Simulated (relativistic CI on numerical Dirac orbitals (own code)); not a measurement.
# Mc: one ion under different settings

How much do the settings matter for Mc? One ion, several inputs.

Method: Dirac-Coulomb-Breit CI, KLI orbitals optimised for each configuration, model QED (radiative potential, 1s self-energy scaled to tabulated hydrogen-like ionisation energies), numerical settings as typed. Code: relativistic CI on numerical Dirac orbitals (own code) version 3.

## (1) The system

- ion: Mc (Mc I)
- nuclear charge: 115
- electrons: 115
- isotope: A = 290

## (2) Usual settings

Input settings:

```ini
atom Mc  Z=115  charge=0  electrons=115
nucleus A=290  rms_radius_fm=6.1036
hamiltonian dirac-coulomb  breit=on  qed=on  c_scale=1
orbitals kli  potential=per-configuration
slater_scale 1
correlation none
mixing on
grid step=0.0125 r_max=323.6
scf mixing=0.4 start=green max_iterations=150 tolerance=2e-08 node_fill=0.05
configurations
  [Rn] 5f14 6d10 7s2 7p3
  [Rn] 5f14 6d10 7s2 7p2 7d
end
```

Launch:

```sh
$ python run_levels.py task.json out
```

task.json lists these runs, among others, and the program works through them in turn.

From the run's result record (rounded, not every field):

```text
{
  "status": "converged",
  "levels [i, E_cm, J2, conf, term, w_term, w_jj]": [
    [0, 0, 3, "7p3", "2P*", 0.4364, 0.9873],
    [1, 26562.531, 3, "7p2 7d", "2D", 0.3791, 0.994],
    [2, 26862.756, 5, "7p2 7d", "2D", 0.3105, 0.9936],
    [3, 37553.937, 3, "7p3", "4S*", 0.5155, 0.9877],
    [4, 42695.962, 5, "7p3", "2D*", 1, 1],
    [5, 49877.123, 1, "7p3", "2P*", 1, 1],
    [6, 69309.362, 3, "7p2 7d", "2P", 0.4427, 0.9],
    [7, 69314.401, 7, "7p2 7d", "4F", 0.5195, 0.9946],
    [8, 69710.211, 5, "7p2 7d", "4F", 0.5145, 0.5207],
    [9, 70281.001, 1, "7p2 7d", "4D", 0.7648, 0.9991],
    [10, 70605.277, 5, "7p2 7d", "2F", 0.6933, 0.5231],
    [11, 70821.656, 3, "7p2 7d", "4D", 0.4031, 0.8955],
    [12, 73670.216, 9, "7p2 7d", "2G", 0.5965, 0.9947],
    [13, 73744.284, 7, "7p2 7d", "2F", 0.4655, 0.5801],
    "... 16 more rows left out ..."
  ],
  "total_energy [Ha]": -50796.92926,
  "n_levels_all": 33,
  "overlap": 3.35672e-11,
  "scf_iterations": [12, 14],
  "orbital_energies [Ha]": {"1s": -7557.96, "2s": -1555.85, "2p1/2": -1520.92, "2p3/2": -1057.33, "3s": -419.698, "3p1/2": -401.549, "3p3/2": -289.0, "3d3/2": -259.638, "3d5/2": -241.11, "4s": -121.784, "4p1/2": -112.653, "4p3/2": -80.2619, "4d3/2": -65.9119, "4d5/2": -60.8361, "4f5/2": -42.0823, "4f7/2": -40.5773, "5s": -32.4932, "5p1/2": -28.324, "5p3/2": -18.948, "5d3/2": -12.8323, "5d5/2": -11.5331, "5f5/2": -4.26149, "5f7/2": -3.9742, "6s": -6.46011, "6p1/2": -4.89401, "6p3/2": -2.80321, "6d3/2": -0.976345, "6d5/2": -0.797964, "7s": -0.753692, "7p1/2": -0.403347, "7p3/2": -0.213906},
  "configurations [conf, odd, states, E_av_Ha, breit_Ha, qed_Ha]": [
    ["7p3", 1, 20, -50948.219, 88.83, 62.66],
    ["7p2 7d", 0, 150, -50947.99962, 88.83, 62.66]
  ],
  "scf_steps of the first configuration [iteration, E_Ha, residual, outer_eigenvalue_Ha]": [
    [1, -50912.43331, 2.99, -0.3064],
    [2, -50941.75193, 1.45, -0.1843],
    [3, -50946.9727, 0.624, -0.1994],
    [4, -50948.19225, 0.0634, -0.2191],
    [5, -50948.21372, 0.0163, -0.2109],
    [6, -50948.22128, 0.0285, -0.2181],
    [7, -50948.21988, 0.00599, -0.215],
    [8, -50948.21897, 0.00011, -0.2139],
    [9, -50948.219, 4.87e-05, -0.2139],
    [10, -50948.219, 1.72e-06, -0.2139],
    [11, -50948.219, 1.25e-07, -0.2139],
    [12, -50948.219, 9.37e-09, -0.2139]
  ]
}
```

It took 0.39 s on 1 thread of Neoverse-V2, shared host.

## (3) Potential mixing 0.7

Settings: those of step 2 with these lines changed.

```diff
@@ -8,3 +8,3 @@
 grid step=0.0125 r_max=323.6
-scf mixing=0.4 start=green max_iterations=150 tolerance=2e-08 node_fill=0.05
+scf mixing=0.7 start=green max_iterations=150 tolerance=2e-08 node_fill=0.05
 configurations
```

Results of the run:

```text
{
  "status": "converged",
  "levels [i, E_cm, J2, conf, term, w_term]": [
    [0, 0, 3, "7p3", "2P*", 0.4364],
    [1, 26562.521, 3, "7p2 7d", "2D", 0.3791],
    [2, 26862.746, 5, "7p2 7d", "2D", 0.3105],
    [3, 37553.937, 3, "7p3", "4S*", 0.5155],
    [4, 42695.962, 5, "7p3", "2D*", 1],
    [5, 49877.123, 1, "7p3", "2P*", 1],
    [6, 69309.352, 3, "7p2 7d", "2P", 0.4427],
    [7, 69314.391, 7, "7p2 7d", "4F", 0.5195],
    "... 22 more rows left out ..."
  ],
  "total_energy [Ha]": -50796.92926,
  "n_levels_all": 33,
  "overlap": 3.35648e-11,
  "scf_iterations": [11, 11],
  "orbital_energies [Ha]": {"1s": -7557.96, "2s": -1555.85, "2p1/2": -1520.92, "2p3/2": -1057.33, "3s": -419.698, "3p1/2": -401.549, "3p3/2": -289.0, "3d3/2": -259.638, "3d5/2": -241.11, "4s": -121.784, "4p1/2": -112.653, "4p3/2": -80.2619, "4d3/2": -65.9119, "4d5/2": -60.8361, "4f5/2": -42.0823, "4f7/2": -40.5773, "5s": -32.4932, "5p1/2": -28.324, "5p3/2": -18.948, "5d3/2": -12.8323, "5d5/2": -11.5331, "5f5/2": -4.26149, "5f7/2": -3.9742, "6s": -6.46011, "6p1/2": -4.89401, "6p3/2": -2.80321, "6d3/2": -0.976345, "6d5/2": -0.797964, "7s": -0.753692, "7p1/2": -0.403347, "7p3/2": -0.213906},
  "configurations [conf, odd, states, E_av_Ha, breit_Ha, qed_Ha]": [
    ["7p3", 1, 20, -50948.219, 88.83, 62.66],
    ["7p2 7d", 0, 150, -50947.99962, 88.83, 62.66]
  ],
  "scf_steps of the first configuration [iteration, E_Ha, residual, outer_eigenvalue_Ha]": [
    [1, -50912.43331, 2.99, -0.3064],
    [2, -50941.53247, 1.55, -0.141],
    [3, -50947.90172, 0.293, -0.2704],
    [4, -50948.213, 0.0612, -0.219],
    [5, -50948.21753, 0.0057, -0.2151],
    [6, -50948.21891, 0.000335, -0.214],
    [7, -50948.21899, 5.41e-05, -0.2139],
    [8, -50948.219, 7.2e-06, -0.2139],
    [9, -50948.219, 6.52e-07, -0.2139],
    [10, -50948.219, 2.27e-08, -0.2139],
    [11, -50948.219, 1.51e-09, -0.2139]
  ]
}
```

Wall time 0.36 s (1 thread of Neoverse-V2, shared host).

## (4) QED terms off, nuclear radius 7.9346

Input settings:

```ini
atom Mc  Z=115  charge=0  electrons=115
nucleus A=290  rms_radius_fm=7.9346
hamiltonian dirac-coulomb  breit=on  qed=off  c_scale=1
orbitals kli  potential=per-configuration
slater_scale 1
correlation none
mixing on
grid step=0.0125 r_max=323.6
scf mixing=0.4 start=green max_iterations=150 tolerance=2e-08 node_fill=0.05
configurations
  [Rn] 5f14 6d10 7s2 7p3
  [Rn] 5f14 6d10 7s2 7p2 7d
end
```

Results of the run:

```text
{
  "status": "converged",
  "levels [i, E_cm, J2, conf, term, w_term]": [
    [0, 0, 3, "7p3", "2P*", 0.4361],
    [1, 26670.97, 3, "7p2 7d", "2D", 0.3788],
    [2, 26973.322, 5, "7p2 7d", "2D", 0.3102],
    [3, 37456.69, 3, "7p3", "4S*", 0.5152],
    [4, 42609.676, 5, "7p3", "2D*", 1],
    [5, 49796.202, 1, "7p3", "2P*", 1],
    [6, 69297.772, 3, "7p2 7d", "2P", 0.4424],
    [7, 69304.101, 7, "7p2 7d", "4F", 0.5196],
    "... 22 more rows left out ..."
  ],
  "total_energy [Ha]": -50783.781955,
  "n_levels_all": 33,
  "overlap": 3.37377e-11,
  "scf_iterations": [12, 14],
  "orbital_energies [Ha]": {"1s": -7531.24, "2s": -1549.97, "2p1/2": -1519.76, "2p3/2": -1057.5, "3s": -418.254, "3p1/2": -401.231, "3p3/2": -289.057, "3d3/2": -259.691, "3d5/2": -241.157, "4s": -121.364, "4p1/2": -112.563, "4p3/2": -80.2824, "4d3/2": -65.9305, "4d5/2": -60.8529, "4f5/2": -42.0968, "4f7/2": -40.5913, "5s": -32.3675, "5p1/2": -28.2989, "5p3/2": -18.9552, "5d3/2": -12.8385, "5d5/2": -11.5387, "5f5/2": -4.2656, "5f7/2": -3.97814, "6s": -6.42858, "6p1/2": -4.88896, "6p3/2": -2.80555, "6d3/2": -0.977942, "6d5/2": -0.799377, "7s": -0.749268, "7p1/2": -0.403166, "7p3/2": -0.214368},
  "configurations [conf, odd, states, E_av_Ha, breit_Ha, qed_Ha]": [
    ["7p3", 1, 20, -50872.02507, 88.44, 0],
    ["7p2 7d", 0, 150, -50871.80552, 88.44, 0]
  ],
  "scf_steps of the first configuration [iteration, E_Ha, residual, outer_eigenvalue_Ha]": [
    [1, -50836.50011, 2.98, -0.3064],
    [2, -50865.61281, 1.45, -0.1846],
    [3, -50870.79012, 0.622, -0.1997],
    [4, -50871.99872, 0.063, -0.2196],
    [5, -50872.01983, 0.0163, -0.2114],
    [6, -50872.02738, 0.0287, -0.2187],
    [7, -50872.02594, 0.00596, -0.2154],
    [8, -50872.02503, 0.000107, -0.2143],
    [9, -50872.02506, 4.43e-05, -0.2144],
    [10, -50872.02507, 1.78e-06, -0.2144],
    [11, -50872.02507, 1e-07, -0.2144],
    [12, -50872.02507, 9.26e-09, -0.2144]
  ]
}
```

It took 0.37 s on 1 thread of Neoverse-V2, shared host.

The changed nuclear radius is not that of the isotope named.

## (5) Slater scale 0.5

Input settings:

```ini
atom Mc  Z=115  charge=0  electrons=115
nucleus A=290  rms_radius_fm=6.1036
hamiltonian dirac-coulomb  breit=on  qed=on  c_scale=1
orbitals kli  potential=per-configuration
slater_scale 0.5
correlation none
mixing on
grid step=0.0125 r_max=323.6
scf mixing=0.4 start=green max_iterations=150 tolerance=2e-08 node_fill=0.05
configurations
  [Rn] 5f14 6d10 7s2 7p3
  [Rn] 5f14 6d10 7s2 7p2 7d
end
```

Results of the run:

```text
{
  "status": "converged",
  "levels [i, E_cm, J2, conf, term, w_term]": [
    [0, 0, 3, "7p3", "2P*", 0.4701],
    [1, 25958.933, 3, "7p2 7d", "2D", 0.4106],
    [2, 25993.893, 5, "7p2 7d", "2D", 0.3452],
    [3, 40257.305, 3, "7p3", "4S*", 0.5436],
    [4, 42885.454, 5, "7p3", "2D*", 1],
    [5, 46476.412, 1, "7p3", "2P*", 1],
    [6, 71518.679, 7, "7p2 7d", "4F", 0.5103],
    [7, 71568.869, 3, "7p2 7d", "2P", 0.4452],
    "... 22 more rows left out ..."
  ],
  "total_energy [Ha]": -50796.929893,
  "n_levels_all": 33,
  "overlap": 3.35672e-11,
  "scf_iterations": [12, 14],
  "orbital_energies [Ha]": {"1s": -7557.96, "2s": -1555.85, "2p1/2": -1520.92, "2p3/2": -1057.33, "3s": -419.698, "3p1/2": -401.549, "3p3/2": -289.0, "3d3/2": -259.638, "3d5/2": -241.11, "4s": -121.784, "4p1/2": -112.653, "4p3/2": -80.2619, "4d3/2": -65.9119, "4d5/2": -60.8361, "4f5/2": -42.0823, "4f7/2": -40.5773, "5s": -32.4932, "5p1/2": -28.324, "5p3/2": -18.948, "5d3/2": -12.8323, "5d5/2": -11.5331, "5f5/2": -4.26149, "5f7/2": -3.9742, "6s": -6.46011, "6p1/2": -4.89401, "6p3/2": -2.80321, "6d3/2": -0.976345, "6d5/2": -0.797964, "7s": -0.753692, "7p1/2": -0.403347, "7p3/2": -0.213906},
  "configurations [conf, odd, states, E_av_Ha, breit_Ha, qed_Ha]": [
    ["7p3", 1, 20, -50948.219, 88.83, 62.66],
    ["7p2 7d", 0, 150, -50947.99962, 88.83, 62.66]
  ],
  "scf_steps of the first configuration [iteration, E_Ha, residual, outer_eigenvalue_Ha]": [
    [1, -50912.43331, 2.99, -0.3064],
    [2, -50941.75193, 1.45, -0.1843],
    [3, -50946.9727, 0.624, -0.1994],
    [4, -50948.19225, 0.0634, -0.2191],
    [5, -50948.21372, 0.0163, -0.2109],
    [6, -50948.22128, 0.0285, -0.2181],
    [7, -50948.21988, 0.00599, -0.215],
    [8, -50948.21897, 0.00011, -0.2139],
    [9, -50948.219, 4.87e-05, -0.2139],
    [10, -50948.219, 1.72e-06, -0.2139],
    [11, -50948.219, 1.25e-07, -0.2139],
    [12, -50948.219, 9.37e-09, -0.2139]
  ]
}
```

Run time: 0.38 s. Hardware: 1 thread of Neoverse-V2, shared host.

## (6) Slater scale 2

Input settings:

```ini
atom Mc  Z=115  charge=0  electrons=115
nucleus A=290  rms_radius_fm=6.1036
hamiltonian dirac-coulomb  breit=on  qed=on  c_scale=1
orbitals kli  potential=per-configuration
slater_scale 2
correlation none
mixing on
grid step=0.0125 r_max=323.6
scf mixing=0.4 start=green max_iterations=54 tolerance=2e-08 node_fill=0.05
configurations
  [Rn] 5f14 6d10 7s2 7p3
  [Rn] 5f14 6d10 7s2 7p2 7d
end
```

Results of the run:

```text
{
  "status": "converged",
  "levels [i, E_cm, J2, conf, term, w_term]": [
    [0, 0, 3, "7p3", "4S*", 0.4634],
    [1, 28251.97, 3, "7p2 7d", "4F", 0.3923],
    [2, 29043.533, 5, "7p2 7d", "2D", 0.2502],
    [3, 34162.956, 3, "7p3", "2D*", 0.5399],
    [4, 43608.858, 5, "7p3", "2D*", 1],
    [5, 57970.427, 1, "7p3", "2P*", 1],
    [6, 66076.49, 3, "7p2 7d", "2P", 0.4533],
    [7, 66179.818, 7, "7p2 7d", "4F", 0.5367],
    "... 22 more rows left out ..."
  ],
  "total_energy [Ha]": -50796.933882,
  "n_levels_all": 33,
  "overlap": 3.35672e-11,
  "scf_iterations": [12, 14],
  "orbital_energies [Ha]": {"1s": -7557.96, "2s": -1555.85, "2p1/2": -1520.92, "2p3/2": -1057.33, "3s": -419.698, "3p1/2": -401.549, "3p3/2": -289.0, "3d3/2": -259.638, "3d5/2": -241.11, "4s": -121.784, "4p1/2": -112.653, "4p3/2": -80.2619, "4d3/2": -65.9119, "4d5/2": -60.8361, "4f5/2": -42.0823, "4f7/2": -40.5773, "5s": -32.4932, "5p1/2": -28.324, "5p3/2": -18.948, "5d3/2": -12.8323, "5d5/2": -11.5331, "5f5/2": -4.26149, "5f7/2": -3.9742, "6s": -6.46011, "6p1/2": -4.89401, "6p3/2": -2.80321, "6d3/2": -0.976345, "6d5/2": -0.797964, "7s": -0.753692, "7p1/2": -0.403347, "7p3/2": -0.213906},
  "configurations [conf, odd, states, E_av_Ha, breit_Ha, qed_Ha]": [
    ["7p3", 1, 20, -50948.219, 88.83, 62.66],
    ["7p2 7d", 0, 150, -50947.99962, 88.83, 62.66]
  ],
  "scf_steps of the first configuration [iteration, E_Ha, residual, outer_eigenvalue_Ha]": [
    [1, -50912.43331, 2.99, -0.3064],
    [2, -50941.75193, 1.45, -0.1843],
    [3, -50946.9727, 0.624, -0.1994],
    [4, -50948.19225, 0.0634, -0.2191],
    [5, -50948.21372, 0.0163, -0.2109],
    [6, -50948.22128, 0.0285, -0.2181],
    [7, -50948.21988, 0.00599, -0.215],
    [8, -50948.21897, 0.00011, -0.2139],
    [9, -50948.219, 4.87e-05, -0.2139],
    [10, -50948.219, 1.72e-06, -0.2139],
    [11, -50948.219, 1.25e-07, -0.2139],
    [12, -50948.219, 9.37e-09, -0.2139]
  ]
}
```

Wall time 0.39 s (1 thread of Neoverse-V2, shared host).

This setting is unsound; the numbers are not properties of the ion.

## (7) Comparison

| setting | total energy less usual (Ha) | largest shift of a level among the lowest eight of both runs, same label and place (cm⁻¹) | SCF iterations | time | lowest level | kind of change |
| --- | --- | --- | --- | --- | --- | --- |
| usual | 0 | 0 | 26 | 0.39 s | 7p3 [7p3/2] J=3/2° | - |
| potential mixing 0.7 | 0 | 0.0105 | 22 | 0.36 s | 7p3 [7p3/2] J=3/2° | numerical |
| QED terms off, nuclear radius 7.9346 | 13.1 | 111 | 26 | 0.37 s | 7p3 [7p3/2] J=3/2° | unphysical constant |
| Slater scale 0.5 | -0.000632 | 3400 | 26 | 0.38 s | 7p3 [7p3/2] J=3/2° | model term |
| Slater scale 2 | -0.00462 | 8090 | 26 | 0.39 s | 7p3 [7p3/2] J=3/2° | unsound |

## (8) Results

| quantity | value |
| --- | --- |
| lowest level, usual settings | 7p3 [7p3/2] J=3/2° |
| total energy | -50796.9293 Ha |
| first excitation | 26563 cm⁻¹ |

Among the runs whose levels can be followed, they move most under «Slater scale 2» (unsound), by up to 8090 cm⁻¹. No visible change in the result comes from «potential mixing 0.7». Only the listed configurations are in the model. Near neutrality, missing correlation can shift configurations against each other by thousands of cm⁻¹.
